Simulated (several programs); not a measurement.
# What each method gives for MgCdS₂ (ordering on rocksalt)

MgCdS₂, ordered on the rocksalt lattice (R-3m) with 4 atoms a cell, relaxed with r2SCAN in the unnamed code, was computed with several methods. The symmetry is R-3m (No. 166, trigonal); a = 3.774 Å, c = 18.505 Å in the conventional setting, 19.02 Å³ an atom. Mg has 6 S at 2.63 Å; Cd has 6 S at 2.71 Å; S has 3 Mg at 2.63 Å and 3 Cd at 2.71 Å. Values at 0 K without nuclear motion; spin polarisation is off, and the phase may be a hypothetical one.

```
Mg Cd S
1.0
     1.88678    1.08933    6.16825
    -1.88678    1.08933    6.16825
     0.00000   -2.17866    6.16825
Mg Cd S
1 1 2
Direct
  0.00000 0.00000 0.00000
  0.50000 0.50000 0.50000
  0.25411 0.25411 0.25411
  0.74589 0.74589 0.74589
```

Gaps and times are for a single point on this cell; volume and bulk modulus come from each method's own relaxation or energy curve at fixed shape, which is too stiff where a cell has free coordinates or axes. Times are rough, from shared hosts (Arm Neoverse V1). A dagger marks a closed or tiny gap in a crystal that DFT finds insulating: a failure of the method or a wrong SCF state. A double dagger marks a value from a curve with shape and coordinates held. PM7 (MOPAC), GFN1-xTB (tblite), GFN2-xTB (tblite) treat a cluster of cells at its zone centre, which samples few k points: where these miss a band edge, the gap comes out too large for that reason alone. Gaps from k meshes are read at a limited set of points (mesh, symmetry points, PBE's band edges), so each method's own least gap may be somewhat smaller. xTB and the PM methods were fitted mostly to molecules, and can miss a solid's gap by electronvolts. Minimal bases can be far off for gaps. Times of the plane-wave ladder aren't listed, since it ran on unlike processors and cards. GLLB-SC's gap includes the derivative discontinuity. G0W0 is at finite bands, cutoff and mesh. d marks a direct gap, i an indirect one (no mark: not told apart), a dash a value that wasn't computed or didn't pass its checks.

| method | kind | gap (eV) | own volume (Å³/atom) | bulk modulus (GPa) | atoms computed | processor time |
| --- | --- | --- | --- | --- | --- | --- |
| light PBE (260 eV and a coarse mesh) | light plane-wave | 1.43 i | – | – | 4 | 1.6 s |
| PBE | semilocal | 1.41 i | 19.38 | 73‡ | 4 | – |
| GFN1-xTB (tblite) | tight binding | 0.01† | 19.66‡ | 61‡ | cluster | – |
| PM7 (MOPAC) | semi-empirical | 3.62 | 20.39‡ | 141‡ | cluster | – |
| GFN2-xTB (tblite) | tight binding | 0.21† | 18.86‡ | 44‡ | cluster | – |
| r2SCAN | semilocal | 1.96 i | 19.02 | 81‡ | 4 | – |
| PBE/single zeta (GPAW) | small basis | 1.81 i | – | – | 4 | – |
| PBE+SOC | semilocal | 1.39 i | – | – | 4 | – |
| PBE/SZV (CP2K) | small basis | 0.24 i | – | – | 4 | – |
| PBE/DZVP (CP2K) | small basis | 1.35 i | – | – | 4 | – |
| GLLB-SC (GPAW) | model potential | 2.86 | – | – | 4 | – |
| PBE0 | hybrid | 3.11 i | – | – | 4 | – |
| HSE06 | hybrid | 2.41 i | – | – | 4 | – |
| G0W0@r2SCAN (140 eV screening cutoff) | many-body | 2.71 | – | – | 4 | – |
| G0W0@HSE06 (140 eV screening cutoff) | many-body | 2.88 | – | – | 4 | – |
| G0W0@PBE (210 eV screening cutoff) | many-body | 2.43 | – | – | 4 | – |

Against HSE06 (2.41 eV) and with closed or daggered gaps left aside, the nearest gap at the points sampled is that of G0W0@PBE (210 eV screening cutoff) (+0.02 eV) and the farthest that of PBE/SZV (CP2K) (-2.17 eV). HSE06 is only a yardstick of convenience, and nearness to it can be luck.

Volumes against r2SCAN's: PBE +1.9 %.

Runs without a result: PM6 (MOPAC) (single point).

Only the rows marked +SOC include spin-orbit coupling.
